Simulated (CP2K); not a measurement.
**GFN1-xTB run of GaH2O2 (SMILES [OH][Ga][OH])**

Aim: the vertical ionisation energy of GaH2O2 at GFN1-xTB, from 2 runs. 

Program for the calculation: CP2K 2026.2.

1 further run of the same task is left out (it didn't finish).

### Step 1. The system as given

GaH2O2: 5 atoms, total charge 0, spin state doublet. As SMILES, `[OH][Ga][OH]`. Geometry: relaxed at PBE0-D4/def2-TZVP. This is one conformer, not always the lowest.

Bond lengths: O1–Ga2 1.804 Å, Ga2–O3 1.795 Å, O1–H4 0.960 Å, O3–H5 0.963 Å. Angles: O1–Ga2–O3 114.9°, Ga2–O1–H4 114.9°, Ga2–O3–H5 111.1°.

### Step 2. The energy at GFN1-xTB

Input file molecule.xyz:

```xyz
5

O     -0.370600     0.021600    -1.274400
Ga    -0.311700    -0.753800     0.353600
O      0.618200     0.154900     1.591100
H     -0.867400    -0.464600    -1.936500
H      0.981500     0.968200     1.224700
```

Input file qs.inp:

```
&FORCE_EVAL
  METHOD QUICKSTEP
  &DFT
    MULTIPLICITY 2
    SPIN_POLARIZED T
    &QS
      METHOD XTB
      EPS_DEFAULT 1.0E-10
      &XTB
        GFN_TYPE 1
        CHECK_ATOMIC_CHARGES F
      &END
    &END
    &POISSON
      PERIODIC NONE
      POISSON_SOLVER ANALYTIC
    &END
    &SCF
      SCF_GUESS ATOMIC
      EPS_SCF 1.0E-07
      MAX_SCF 100
      ADDED_MOS 4
      &DIAGONALIZATION
        ALGORITHM STANDARD
      &END
      &MIXING
        METHOD BROYDEN_MIXING
        ALPHA 0.2
        NBUFFER 8
      &END
    &END
    &PRINT
      &MOMENTS
        PERIODIC F
        REFERENCE COM
        MAX_MOMENT 1
      &END
      &MO ON
        ENERGIES T
        OCCUPATION_NUMBERS T
        NDIGITS 6
        &EACH
          QS_SCF 0
        &END
        ADD_LAST NUMERIC
      &END
      &HIRSHFELD OFF
      &END
    &END
  &END
  &SUBSYS
    &CELL
      ABC 9.8 9.7 11.5
      PERIODIC NONE
    &END
    &TOPOLOGY
      COORD_FILE_NAME molecule.xyz
      COORD_FILE_FORMAT XYZ
      &CENTER_COORDINATES
      &END
    &END
  &END
&END
&GLOBAL
  PROJECT qs
  RUN_TYPE ENERGY
  PRINT_LEVEL MEDIUM
&END
```

The run is started by

```console
OMP_NUM_THREADS=1 cp2k.psmp -i qs.inp > qs.out 2>&1
```

The program printed:

```text
CP2K| version string:                                       CP2K version 2026.2
[...]
 GLOBAL| Method name                                                        CP2K
[...]
 GLOBAL| Run type                                                         ENERGY
[...]
                             - Atoms:                                          5
[...]
                             - Spherical basis functions:                     21
[...]
 Number of electrons:                                                          9
[...]
     1 NoMix/Diag. 0.20E+00    0.0     0.88437291       -11.4961537614 -1.15E+01
[...]
    66 Broy./Diag. 0.20E+00    0.0     0.00000002       -11.7910161380 -1.06E-08
  *** SCF run converged in    66 steps ***
[...]
 TB_DIPOLE| Moment [Debye]         -1.21642530      -1.50030396      -1.03819588
 TB_DIPOLE| Derivative [a.u.]       0.00000000       0.00000000       0.00000000
[...]
 ENERGY| Total FORCE_EVAL ( QS ) energy [hartree]            -11.791016137962401
[...]
```

It took 0.36 s on 1 thread of Arm Neoverse V2, shared host.

### Step 3. The singlet cation

molecule.xyz is that of step 2.

Input file calc.inp:

```
&GLOBAL
  PROJECT_NAME calc
  RUN_TYPE ENERGY
  PRINT_LEVEL MEDIUM
&END GLOBAL
&FORCE_EVAL
  METHOD QS
  &DFT
    CHARGE 1
    MULTIPLICITY 1
    &QS
      METHOD XTB
      EPS_DEFAULT 1.0E-10
      &XTB
        GFN_TYPE 1
        CHECK_ATOMIC_CHARGES F
      &END XTB
    &END QS
    ! cluster boundary conditions
    &POISSON
      PERIODIC NONE
      POISSON_SOLVER ANALYTIC
    &END POISSON
    ! self-consistent field
    &SCF
      SCF_GUESS ATOMIC
      EPS_SCF 1.0E-07
      MAX_SCF 100
      ADDED_MOS 4
      &DIAGONALIZATION
        ALGORITHM STANDARD
      &END DIAGONALIZATION
      &MIXING
        METHOD BROYDEN_MIXING
        ALPHA 0.2
        NBUFFER 8
      &END MIXING
    &END SCF
    &PRINT
      &MOMENTS
        PERIODIC F
        REFERENCE COM
        MAX_MOMENT 1
      &END MOMENTS
      &MO ON
        ENERGIES T
        OCCUPATION_NUMBERS T
        NDIGITS 6
        &EACH
          QS_SCF 0
        &END EACH
        ADD_LAST NUMERIC
      &END MO
      &HIRSHFELD OFF
      &END HIRSHFELD
    &END PRINT
  &END DFT
  ! atoms, cell and kinds
  &SUBSYS
    ! box in angstrom
    &CELL
      ABC [angstrom] 9.8 9.7 11.5
      PERIODIC NONE
    &END CELL
    &TOPOLOGY
      COORD_FILE_NAME molecule.xyz
      COORD_FILE_FORMAT XYZ
      &CENTER_COORDINATES
      &END CENTER_COORDINATES
    &END TOPOLOGY
  &END SUBSYS
&END FORCE_EVAL
```

The run is started by

```console
OMP_NUM_THREADS=1 cp2k.psmp -i calc.inp -o calc.out
```

The program printed:

```text
CP2K| version string:                                       CP2K version 2026.2
[...]
 GLOBAL| Method name                                                        CP2K
[...]
 GLOBAL| Run type                                                         ENERGY
[...]
                             - Atoms:                                          5
[...]
                             - Spherical basis functions:                     21
[...]
 Number of electrons:                                                         16
[...]
     1 NoMix/Diag. 0.20E+00    0.0     1.95448802       -10.7038086342 -1.07E+01
[...]
    40 Broy./Diag. 0.20E+00    0.0     0.00000008       -11.3046663719  5.63E-07
  *** SCF run converged in    40 steps ***
[...]
 TB_DIPOLE| Moment [Debye]         -0.90133140      -0.62627449      -1.67202672
 TB_DIPOLE| Derivative [a.u.]       0.00000000       0.00000000       0.00000000
[...]
 ENERGY| Total FORCE_EVAL ( QS ) energy [hartree]            -11.304666371859541
[...]
```

It took 0.3 s on 1 thread of Arm Neoverse V2, shared host.

### Step 4. Summary of results

Level: GFN1-xTB.

```
                                                 quantity         value
                             doublet GaH2O2: total energy  -11.79102 Eh
doublet GaH2O2: dipole moment (from atomic charges alone)        2.19 D
       doublet GaH2O2: HOMO energy (highest over α and β)      -9.48 eV
        doublet GaH2O2: LUMO energy (lowest over α and β)      -9.48 eV
                        doublet GaH2O2: dispersion energy  -2.14 kJ/mol
                             singlet cation: total energy  -11.30467 Eh
                              singlet cation: HOMO energy     -20.47 eV
                              singlet cation: LUMO energy     -17.13 eV
                            singlet cation: HOMO–LUMO gap       3.34 eV
                        singlet cation: dispersion energy  -2.14 kJ/mol
       vertical ionisation energy (to the singlet cation)     13.234 eV
```

The vertical ionisation energy comes to 13.23 eV (305 kcal/mol). Only the singlet of the ionised species was computed; a triplet could lie lower. No empirical shift is applied, and without it xTB methods put this difference several eV too high. The dipole (doublet GaH2O2) comes from point charges on the atoms alone, without atomic dipoles, so it is partial.
